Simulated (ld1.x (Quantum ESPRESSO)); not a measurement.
# A TM potential for Kr, from input to tests, part 2 of 2

Aim: build the potential from the settings below, then test how well it stands in for the atom: other configurations, scattering, ghost states and the plane-wave cutoff that it needs.

ld1.x (Quantum ESPRESSO) 7.5; LDA (PZ), non-relativistic. Earlier steps stand in the parts before.

## 3. Configuration tests

Contents of Kr.test.in:

```
 &input
   title='Kr', zed=36., rel=0, dft='PZ', iswitch=2,
   config='[Ar] 3d10 4s2 4p4'
 /
 &test
   file_pseudo='Kr.UPF', nconf=10,
   configts(1)='3d10 4s2 4p4',
   configts(2)='3d10 4s2 4p6',
   configts(3)='3d10 4s2 4p5',
   configts(4)='3d10 4s2 4p3',
   configts(5)='3d10 4s1 4p6',
   configts(6)='3d10 4s2 4p2',
   configts(7)='3d9 4s2 4p6',
   configts(8)='3d10 4s2 4p5.5',
   configts(9)='3d10 4s2 4p4', lsdts(9)=1,
   configts(10)='3d10 4s2 4p5', lsdts(10)=1
 /
```

Command:

```sh
$ ld1.x < Kr.test.in > Kr.test.out
```

Kr.test.out, the pseudopotential blocks, each with the warnings that came before it:

```text
     ---------------------- Testing the pseudopotential ----------------------

     Kr

     atomic number is 36.00   valence charge is 18.00
     dft =PZ   lsd =0 sic =0 latt =0  beta=0.20 tr2=1.0E-14
     mesh =1217 r(mesh) = 101.13751 xmin = -7.00 dx = 0.01250

     n l     nl             e AE (Ry)        e PS (Ry)    De AE-PS (Ry)
     3 2     3D   1(10.00)       -8.01028       -8.01028       -0.00000
     1 0     4S   1( 2.00)       -3.32185       -3.32185       -0.00000
     2 1     4P   1( 4.00)       -2.28667       -2.28667       -0.00000

     eps = 9.5E-17  iter =  9

     Etot =   -5497.339162 Ry,   -2748.669581 Ha,  -74795.109631 eV
     Etotps =  -373.815177 Ry,    -186.907588 Ha,   -5086.014581 eV

     Ekin =     398.171324 Ry,     199.085662 Ha,    5417.396841 eV
     Encl =    -842.982480 Ry,    -421.491240 Ha,  -11469.360931 eV
     Ehrt =     260.650239 Ry,     130.325120 Ha,    3546.327164 eV
     Ecxc =     -66.594418 Ry,     -33.297209 Ha,    -906.063214 eV
     (Ecc =     -23.069404 Ry,     -11.534702 Ha,    -313.875234 eV)
     Epseu=    -123.059842 Ry,     -61.529921 Ha,   -1674.314441 eV

     ---------------------- End of pseudopotential test ----------------------

     BEWARE! Errors in PS-KS equations
     Warning: n=1, l=0 expected 0 nodes, found 1
     Warning: n=2, l=1 expected 0 nodes, found 1
     Warning: n=3, l=2 expected 0 nodes, found 1
     ---------------------- Testing the pseudopotential ----------------------

     Kr

     atomic number is 36.00   valence charge is 18.00
     dft =PZ   lsd =0 sic =0 latt =0  beta=0.20 tr2=1.0E-14
     mesh =1217 r(mesh) = 101.13751 xmin = -7.00 dx = 0.01250

     n l     nl             e AE (Ry)        e PS (Ry)    De AE-PS (Ry)
     3 2     3D   1(10.00)       -6.14832       -7.59438        1.44606  !
     1 0     4S   1( 2.00)       -1.64097       -2.13336        0.49239  !
     2 1     4P   1( 6.00)       -0.69277       -0.69277        0.00000

     eps = 4.3E-25  iter =  6

     Etot =   -5500.262917 Ry,   -2750.131458 Ha,  -74834.889344 eV
     Etotps =  -107.436515 Ry,     -53.718258 Ha,   -1461.748257 eV
     dEtot_ae =      -2.923755 Ry
     dEtot_ps =     266.378662 Ry,   Delta E=    -269.302417 Ry

     Ekin =     -84.367111 Ry,     -42.183556 Ha,   -1147.873022 eV
     Encl =       0.000000 Ry,       0.000000 Ha,       0.000000 eV
     Ehrt =       0.000000 Ry,       0.000000 Ha,       0.000000 eV
     Ecxc =     -23.069404 Ry,     -11.534702 Ha,    -313.875234 eV
     (Ecc =     -23.069404 Ry,     -11.534702 Ha,    -313.875234 eV)

     ---------------------- End of pseudopotential test ----------------------

     BEWARE! Errors in PS-KS equations
     ---------------------- Testing the pseudopotential ----------------------

     Kr

     atomic number is 36.00   valence charge is 18.00
     dft =PZ   lsd =0 sic =0 latt =0  beta=0.20 tr2=1.0E-14
     mesh =1217 r(mesh) = 101.13751 xmin = -7.00 dx = 0.01250

     n l     nl             e AE (Ry)        e PS (Ry)    De AE-PS (Ry)
     3 2     3D   1(10.00)       -7.01977       -1.69533       -5.32443  !
     1 0     4S   1( 2.00)       -2.43884       -1.93794       -0.50089  !
     2 1     4P   1( 5.00)       -1.44806       -2.06292        0.61486  !

     eps = 3.3E-18  iter = 26

     Etot =   -5499.200317 Ry,   -2749.600158 Ha,  -74820.431930 eV
     Etotps =   -54.213227 Ry,     -27.106614 Ha,    -737.608534 eV
     dEtot_ae =      -1.861155 Ry
     dEtot_ps =     319.601950 Ry,   Delta E=    -321.463104 Ry

     Ekin =     -31.143823 Ry,     -15.571912 Ha,    -423.733300 eV
     Encl =       0.000000 Ry,       0.000000 Ha,       0.000000 eV
     Ehrt =       0.000000 Ry,       0.000000 Ha,       0.000000 eV
     Ecxc =     -23.069404 Ry,     -11.534702 Ha,    -313.875234 eV
     (Ecc =     -23.069404 Ry,     -11.534702 Ha,    -313.875234 eV)

     ---------------------- End of pseudopotential test ----------------------

     ---------------------- Testing the pseudopotential ----------------------

     Kr

     atomic number is 36.00   valence charge is 18.00
     dft =PZ   lsd =0 sic =0 latt =0  beta=0.20 tr2=1.0E-14
     mesh =1217 r(mesh) = 101.13751 xmin = -7.00 dx = 0.01250

     n l     nl             e AE (Ry)        e PS (Ry)    De AE-PS (Ry)
     3 2     3D   1(10.00)       -9.10226       -9.28477        0.18252  !
     1 0     4S   1( 2.00)       -4.27361       -4.31131        0.03770  !
     2 1     4P   1( 3.00)       -3.19351       -3.21166        0.01815  !

     eps = 1.8E-15  iter = 12

     Etot =   -5494.604307 Ry,   -2747.302153 Ha,  -74757.900030 eV
     Etotps =  -371.052520 Ry,    -185.526260 Ha,   -5048.426719 eV
     dEtot_ae =       2.734855 Ry
     dEtot_ps =       2.762657 Ry,   Delta E=      -0.027802 Ry

     Ekin =     397.720705 Ry,     198.860352 Ha,    5411.265854 eV
     Encl =    -818.359778 Ry,    -409.179889 Ha,  -11134.352002 eV
     Ehrt =     242.375983 Ry,     121.187991 Ha,    3297.693241 eV
     Ecxc =     -65.382891 Ry,     -32.691446 Ha,    -889.579553 eV
     (Ecc =     -23.069404 Ry,     -11.534702 Ha,    -313.875234 eV)
     Epseu=    -127.406538 Ry,     -63.703269 Ha,   -1733.454260 eV

     ---------------------- End of pseudopotential test ----------------------

     BEWARE! Errors in PS-KS equations
     ---------------------- Testing the pseudopotential ----------------------

     Kr

     atomic number is 36.00   valence charge is 18.00
     dft =PZ   lsd =0 sic =0 latt =0  beta=0.20 tr2=1.0E-14
     mesh =1217 r(mesh) = 101.13751 xmin = -7.00 dx = 0.01250

     n l     nl             e AE (Ry)        e PS (Ry)    De AE-PS (Ry)
     3 2     3D   1(10.00)       -7.12040       -8.63662        1.51621  !
     1 0     4S   1( 1.00)       -2.49154       -3.23850        0.74696  !
     2 1     4P   1( 6.00)       -1.49096       -1.49096        0.00000

     eps = 1.4E-24  iter =  6

     Etot =   -5498.204614 Ry,   -2749.102307 Ha,  -74806.884708 eV
     Etotps =  -121.619838 Ry,     -60.809919 Ha,   -1654.722195 eV
     dEtot_ae =      -0.865452 Ry
     dEtot_ps =     252.195339 Ry,   Delta E=    -253.060791 Ry

     Ekin =     -98.550434 Ry,     -49.275217 Ha,   -1340.846960 eV
     Encl =       0.000000 Ry,       0.000000 Ha,       0.000000 eV
     Ehrt =       0.000000 Ry,       0.000000 Ha,       0.000000 eV
     Ecxc =     -23.069404 Ry,     -11.534702 Ha,    -313.875234 eV
     (Ecc =     -23.069404 Ry,     -11.534702 Ha,    -313.875234 eV)

     ---------------------- End of pseudopotential test ----------------------

     ---------------------- Testing the pseudopotential ----------------------

     Kr

     atomic number is 36.00   valence charge is 18.00
     dft =PZ   lsd =0 sic =0 latt =0  beta=0.20 tr2=1.0E-14
     mesh =1217 r(mesh) = 101.13751 xmin = -7.00 dx = 0.01250

     n l     nl             e AE (Ry)        e PS (Ry)    De AE-PS (Ry)
     3 2     3D   1(10.00)      -10.28443      -10.42653        0.14210  !
     1 0     4S   1( 2.00)       -5.28328       -5.31595        0.03267  !
     2 1     4P   1( 2.00)       -4.15830       -4.16289        0.00459

     eps = 9.7E-16  iter = 12

     Etot =   -5490.932867 Ry,   -2745.466434 Ha,  -74707.947553 eV
     Etotps =  -367.368905 Ry,    -183.684453 Ha,   -4998.308585 eV
     dEtot_ae =       6.406295 Ry
     dEtot_ps =       6.446272 Ry,   Delta E=      -0.039977 Ry

     Ekin =     396.464886 Ry,     198.232443 Ha,    5394.179574 eV
     Encl =    -797.833322 Ry,    -398.916661 Ha,  -10855.075342 eV
     Ehrt =     226.308101 Ry,     113.154050 Ha,    3079.078573 eV
     Ecxc =     -64.484910 Ry,     -32.242455 Ha,    -877.361898 eV
     (Ecc =     -23.069404 Ry,     -11.534702 Ha,    -313.875234 eV)
     Epseu=    -127.823660 Ry,     -63.911830 Ha,   -1739.129491 eV

     ---------------------- End of pseudopotential test ----------------------

     BEWARE! Errors in PS-KS equations
     ---------------------- Testing the pseudopotential ----------------------

     Kr

     atomic number is 36.00   valence charge is 18.00
     dft =PZ   lsd =0 sic =0 latt =0  beta=0.20 tr2=1.0E-14
     mesh =1217 r(mesh) = 101.13751 xmin = -7.00 dx = 0.01250

     n l     nl             e AE (Ry)        e PS (Ry)    De AE-PS (Ry)
     3 2     3D   1( 9.00)       -8.03696       -7.67541       -0.36155  !
     1 0     4S   1( 2.00)       -2.62889       -1.96751       -0.66138  !
     2 1     4P   1( 6.00)       -1.58185       -1.43967       -0.14218  !

     eps = 1.1E-17  iter = 19

     Etot =   -5493.189877 Ry,   -2746.594938 Ha,  -74738.655727 eV
     Etotps =  -104.721187 Ry,     -52.360593 Ha,   -1424.804331 eV
     dEtot_ae =       4.149285 Ry
     dEtot_ps =     269.093990 Ry,   Delta E=    -264.944705 Ry

     Ekin =     -81.651783 Ry,     -40.825891 Ha,   -1110.929096 eV
     Encl =       0.000000 Ry,       0.000000 Ha,       0.000000 eV
     Ehrt =       0.000000 Ry,       0.000000 Ha,       0.000000 eV
     Ecxc =     -23.069404 Ry,     -11.534702 Ha,    -313.875234 eV
     (Ecc =     -23.069404 Ry,     -11.534702 Ha,    -313.875234 eV)

     ---------------------- End of pseudopotential test ----------------------

     BEWARE! Errors in PS-KS equations
     ---------------------- Testing the pseudopotential ----------------------

     Kr

     atomic number is 36.00   valence charge is 18.00
     dft =PZ   lsd =0 sic =0 latt =0  beta=0.20 tr2=1.0E-14
     mesh =1217 r(mesh) = 101.13751 xmin = -7.00 dx = 0.01250

     n l     nl             e AE (Ry)        e PS (Ry)    De AE-PS (Ry)
     3 2     3D   1(10.00)       -6.56763       -7.92463        1.35700  !
     1 0     4S   1( 2.00)       -2.02783       -2.63576        0.60793  !
     2 1     4P   1( 5.50)       -1.05871       -1.05871        0.00000

     eps = 5.4E-25  iter =  6

     Etot =   -5499.826095 Ry,   -2749.913047 Ha,  -74828.946078 eV
     Etotps =  -113.410094 Ry,     -56.705047 Ha,   -1543.022935 eV
     dEtot_ae =      -2.486933 Ry
     dEtot_ps =     260.405083 Ry,   Delta E=    -262.892016 Ry

     Ekin =     -90.340690 Ry,     -45.170345 Ha,   -1229.147701 eV
     Encl =       0.000000 Ry,       0.000000 Ha,       0.000000 eV
     Ehrt =       0.000000 Ry,       0.000000 Ha,       0.000000 eV
     Ecxc =     -23.069404 Ry,     -11.534702 Ha,    -313.875234 eV
     (Ecc =     -23.069404 Ry,     -11.534702 Ha,    -313.875234 eV)

     ---------------------- End of pseudopotential test ----------------------

     ---------------------- Testing the pseudopotential ----------------------

     Kr

     atomic number is 36.00   valence charge is 18.00
     dft =PZ   lsd =1 sic =0 latt =0  beta=0.20 tr2=1.0E-14
     mesh =1217 r(mesh) = 101.13751 xmin = -7.00 dx = 0.01250

     n l     nl             e AE (Ry)        e PS (Ry)    De AE-PS (Ry)
     3 2     3D   1( 5.00)       -8.01598       -8.06346        0.04748  !
     1 0     4S   1( 1.00)       -3.37583       -3.38322        0.00739  !
     2 1     4P   1( 3.00)       -2.33854       -2.34425        0.00571  !
     3 2     3D   2( 5.00)       -7.99226       -8.03713        0.04488  !
     1 0     4S   2( 1.00)       -3.25068       -3.25975        0.00907  !
     2 1     4P   2( 1.00)       -2.21839       -2.22389        0.00549  !

     eps = 5.0E-15  iter = 33

     Etot =   -5497.398717 Ry,   -2748.699358 Ha,  -74795.919913 eV
     Etotps =  -373.873504 Ry,    -186.936752 Ha,   -5086.808164 eV
     dEtot_ae =      -0.059555 Ry
     dEtot_ps =      -0.058327 Ry,   Delta E=      -0.001227 Ry

     Ekin =     398.245794 Ry,     199.122897 Ha,    5418.410058 eV
     Encl =    -841.873796 Ry,    -420.936898 Ha,  -11454.276515 eV
     Ehrt =     260.217543 Ry,     130.108772 Ha,    3540.440040 eV
     Ecxc =     -66.583526 Ry,     -33.291763 Ha,    -905.915016 eV
     (Ecc =     -23.069404 Ry,     -11.534702 Ha,    -313.875234 eV)
     Epseu=    -123.879520 Ry,     -61.939760 Ha,   -1685.466731 eV

     ---------------------- End of pseudopotential test ----------------------

     BEWARE! Errors in PS-KS equations
     ---------------------- Testing the pseudopotential ----------------------

     Kr

     atomic number is 36.00   valence charge is 18.00
     dft =PZ   lsd =1 sic =0 latt =0  beta=0.20 tr2=1.0E-14
     mesh =1217 r(mesh) = 101.13751 xmin = -7.00 dx = 0.01250

     n l     nl             e AE (Ry)        e PS (Ry)    De AE-PS (Ry)
     3 2     3D   1( 5.00)       -7.02357       -0.08632       -6.93726  !
     1 0     4S   1( 1.00)       -2.46453       -0.07852       -2.38601  !
     2 1     4P   1( 3.00)       -1.47229       -2.15660        0.68432  !
     3 2     3D   2( 5.00)       -7.01290       -0.12951       -6.88339  !
     1 0     4S   2( 1.00)       -2.40941       -0.30692       -2.10249  !
     2 1     4P   2( 2.00)       -1.42042       -2.09048        0.67006  !

     eps = 2.2E-16  iter =140

     Etot =   -5499.213264 Ry,   -2749.606632 Ha,  -74820.608093 eV
     Etotps =   -35.184749 Ry,     -17.592375 Ha,    -478.712898 eV
     dEtot_ae =      -1.874102 Ry
     dEtot_ps =     338.630428 Ry,   Delta E=    -340.504530 Ry

     Ekin =     -12.115345 Ry,      -6.057672 Ha,    -164.837664 eV
     Encl =       0.000000 Ry,       0.000000 Ha,       0.000000 eV
     Ehrt =       0.000000 Ry,       0.000000 Ha,       0.000000 eV
     Ecxc =     -23.069404 Ry,     -11.534702 Ha,    -313.875234 eV
     (Ecc =     -23.069404 Ry,     -11.534702 Ha,    -313.875234 eV)

     ---------------------- End of pseudopotential test ----------------------
```

6 tests gave no usable energy difference (3d10 4s2 4p6; 3d10 4s2 4p5; 3d10 4s1 4p6; 3d9 4s2 4p6; others).

Energies count from the reference configuration 3d10 4s2 4p4; the error is all-electron less pseudo. Spin-polarised rows fill open shells by Hund's rule and count from the unpolarised reference.

```tsv
valence configuration	charge	ΔE all-electron (eV)	error AE − PS (meV)
3d10 4s2 4p3	+3	37.210	-378
3d10 4s2 4p2	+4	87.162	-544
3d10 4s2 4p4 (spin-polarised)	+2	-0.810	-17
```

## 4. Scattering by logarithmic derivatives

Taken from the files of the generation run. The phase is arctan(r·u′/u) with u = r·R, unwrapped, with energies in Ry. A pole is an energy at which the radial function vanishes at the test radius. The pseudo phase is shifted by a multiple of π to meet the all-electron one at the reference energy. Levels narrower than the energy grid can be missing from the poles. Where the grid stepped over a known ghost or core level, its pole and its step of π were put in at the level's energy. The last column is the largest difference on the grid between −1 and +1 Ry.

| channel | radius (bohr) | reference (Ry) | poles AE | poles PS | window around the reference with phases within 0.05 rad (Ry) | largest difference near zero (rad) |
| --- | --- | --- | --- | --- | --- | --- |
| s | 1.20 | -3.32 | none | none | below 1.4 | 0.047 |
| p | 1.20 | -2.29 | none | -2.41 | -2.4 to -1.4 | 0.310 |
| d | 1.20 | -8.01 | -7.37 | -7.37 | below 1.4 | 0.036 |

Phases (rad) along the scan:

```
E (Ry)    p AE    p PS    s AE    s PS
-10.00   1.290   4.374   1.217   1.207
 -9.52   1.277   4.363   1.200   1.191
 -9.04   1.264   4.351   1.182   1.173
 -8.56   1.250   4.338   1.162   1.153
 -8.08   1.236   4.324   1.139   1.131
 -7.60   1.219   4.308   1.114   1.106
 -7.12   1.202   4.291   1.084   1.077
 -6.64   1.182   4.272   1.050   1.043
 -6.16   1.160   4.251   1.009   1.003
 -5.68   1.135   4.227   0.962   0.957
 -5.20   1.107   4.200   0.905   0.901
 -4.72   1.075   4.170   0.836   0.833
 -4.24   1.038   4.136   0.750   0.749
 -3.76   0.993   4.096   0.645   0.645
 -3.28   0.941   4.050   0.515   0.515
 -2.80   0.877   3.996   0.355   0.354
 -2.32   0.800   0.800   0.165   0.160
 -1.84   0.704   0.721  -0.048  -0.059
 -1.36   0.585   0.633  -0.267  -0.287
 -0.88   0.437   0.530  -0.472  -0.501
 -0.40   0.258   0.409  -0.651  -0.687
  0.08   0.052   0.270  -0.799  -0.841
  0.56  -0.170   0.114  -0.920  -0.965
  1.04  -0.385  -0.053  -1.016  -1.065
  1.52  -0.579  -0.224  -1.095  -1.145
  2.00  -0.741  -0.387  -1.159  -1.212
  2.48  -0.873  -0.536  -1.213  -1.267
  2.96  -0.980  -0.668  -1.258  -1.314
  3.44  -1.066  -0.781  -1.296  -1.354
  3.92  -1.136  -0.877  -1.328  -1.389
  4.40  -1.193  -0.958  -1.357  -1.420
  4.88  -1.241  -1.027  -1.382  -1.448
```

## 5. Plane-wave convergence, by spherical Bessel functions

This step uses the generator's waves and projectors in a separate script. Basis: spherical Bessel functions vanishing at 20 bohr, q² up to the cutoff; potential fixed at the reference.

All-electron valence levels (Ry): 4s -3.3218, 4p -2.2867, 3d -8.0103. The lowest levels of each channel (Ry) by cutoff; the last column sums, over occupied levels, occupation times the distance from the level at 400 Ry. A positive value at high cutoff is not a bound level.

```
cutoff (Ry)      s #1     s #2     p #1     p #2     d #1     f #1  Σ f·Δε (mRy)
          8   -3.0501  -0.8696  -2.0810  -0.6178  -1.0152  -0.2867       71307.6
         15   -3.2652  -0.8881  -2.1189  -0.6242  -1.2819  -0.2880       68058.6
         25   -4.1038  -2.0478  -2.2184  -0.6421  -1.6359  -0.2884       65571.8
         40  -11.8001  -3.2305  -2.2782  -0.6526  -2.1798  -0.2885       58511.7
         55  -16.1591  -3.3035  -2.2897  -0.6545  -2.7059  -0.2886       53084.5
         90  -18.8348  -3.3150  -2.2908  -0.6550  -4.1205  -0.2887       38919.0
        120  -19.1394  -3.3196  -2.2917  -1.9792  -5.4789  -0.2887       25330.2
        180  -19.2850  -3.3209  -2.3439  -2.2737  -7.4612  -0.2887        5535.2
        260  -19.3062  -3.3215  -2.4076  -2.2858  -7.9836  -0.2887         261.5
        400  -19.3066  -3.3218  -2.4118  -2.2866  -8.0094  -0.2887           0.0
```

The sum stays within 10 mRy only somewhere over 300 Ry and within 1 mRy only somewhere over 300 Ry. The sum leaves out empty levels, which can need more. Ghost test: ghost states, bound below the all-electron valence or empty levels of the same l: s at -262.7 eV, p at -32.8 eV.

## 6. What came out

This closing draws on all 2 parts.

| quantity | value |
| --- | --- |
| cutoffs for 10 and 1 mRy, occupied levels | over 300 Ry and over 300 Ry |
| bound ghosts | s at -262.68 eV, p at -32.81 eV |
| largest test error (AE − PS), unpolarised tests | -544 meV, for 3d10 4s2 4p2 (6 tests unsolved) |
| largest phase difference near zero energy, channels read | 0.310 rad |

A bound ghost (s, p) makes it unfit for use: electrons can fall into a state that the atom doesn't have. Close by lies the frozen 3s level (-278.9 eV). By total energies transferability is poor: the largest error is 544 meV on 87.2 eV, for 3d10 4s2 4p2. That test lies far up in energy; among those under 40 eV, nearer to bonding, the largest error is 378 meV. Of the tests 6 gave no usable energy difference, which is a warning in itself. It counts as very hard, with over 300 Ry needed at the looser tolerance. The slowest occupied level is 3d: taken alone it needs over 300 Ry to come within 1 mRy, against 260 Ry for 4p. Of the channels read, p scatters worst near zero energy, by up to 0.31 rad. The pseudo curves have a pole with no partner nearby in the atom's: p at -2.41 Ry.

Run time: the run behind this took 2.4 s on one thread (processor not recorded).
